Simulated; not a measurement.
# CH3BBrO: vertical spin-state energies from a Python script

A script is to give vertical spin-state energies; the system is CH3BBrO. SMILES: CO[B]Br.

Computed with an electronic-structure code through its Python package. Level of theory: B3LYP/def2-SVP.

## 1. The structure

Bond lengths: C1–O2 1.349 Å, O2–B3 1.485 Å, B3–Br4 1.992 Å, C1–H5 1.176 Å, C1–H6 1.107 Å, C1–H7 1.139 Å. Angles: C1–O2–B3 107.9°, O2–C1–H5 111.5°, O2–C1–H6 116.7°, O2–C1–H7 110.4°, H5–C1–H6 107.5°, H5–C1–H7 103.9°, H6–C1–H7 105.8°, O2–B3–Br4 117.8°.

The script holds or builds the structure itself.

## 2. Script

Input file ch3bbro.py:

```python
# -*- coding: utf-8 -*-
"""Vertical spin-state energies of CH3BBrO."""

import dft as az

GEOMETRY = """
C    -0.06970    0.78350    0.09390
O     0.88680   -0.03830   -0.38440
B     0.22850   -1.28830   -0.84050
Br    0.11990   -2.80400    0.44730
H    -0.84020    1.08190   -0.74240
H    -0.64820    0.41970    0.96520
H     0.38410    1.77740    0.41530
"""


def main():
    geometry = az.Crystal.molecule()
    for line in GEOMETRY.strip().splitlines():
        symbol, *xyz = line.split()
        geometry = geometry.atom(symbol, [float(v) for v in xyz])

    base = geometry.calculation().basis(gaussian="def2-SVP").functional("b3lyp")
    found = {}
    for unpaired in [1, 3]:
        summary = base.spin("collinear", total=unpaired).run().report
        s = unpaired / 2
        found[unpaired] = summary["free_energy_ev"]
        print(f"2S+1 = {unpaired + 1}: E = {found[unpaired]:.5f} eV, <S^2> = {abs(summary['mean_field']['state']['spin_squared']):.3f} (pure state {s * (s + 1):.2f})")
    lowest = min(found, key=found.get)
    for unpaired, e in found.items():
        print(f"multiplicity {unpaired + 1}: {23.060548 * (e - found[lowest]):.1f} kcal/mol above the lowest")


if __name__ == "__main__":
    main()
```

## 3. Launch

The run is started by

```
> python ch3bbro.py
```

What it wrote:

```text
2S+1 = 2: E = -73843.96250 eV, <S^2> = 0.753 (pure state 0.75)
2S+1 = 4: E = -73839.47175 eV, <S^2> = 3.755 (pure state 3.75)
multiplicity 2: 0.0 kcal/mol above the lowest
multiplicity 4: 103.6 kcal/mol above the lowest
```

Run time: 16 s. Hardware: 1 thread of Arm Neoverse V2, shared host; peak memory 0.31 GiB.

## 4. What each run gave

The 2 runs, in the order started:

```csv
run,2S+1,energy from run 1 (eV),<S²>,SCF cycles,CPU time (s)
1,2,0.0000,0.75,21,5.2
2,4,4.4908,3.76,52,10
```

## 5. Results

| quantity | value |
| --- | --- |
| runs compared | 2 |
| lowest | run 1 (2S+1 = 2) |
| next above it by | 4.491 eV |

What this shows: In order: multiplicity 2 (+0.00 eV) and multiplicity 4 (+4.49 eV), all at the one geometry. What to keep in mind:
- The geometry is a force-field or estimated start, not a minimum of this method, and the basis set is short of its limit. All parts are taken at fixed geometry, without zero-point energy.
- The species is open-shell (spin multiplicity 2).
- b3lyp holds the VWN-RPA fit, as in Gaussian; the form of ORCA and Turbomole is b3lyp5.
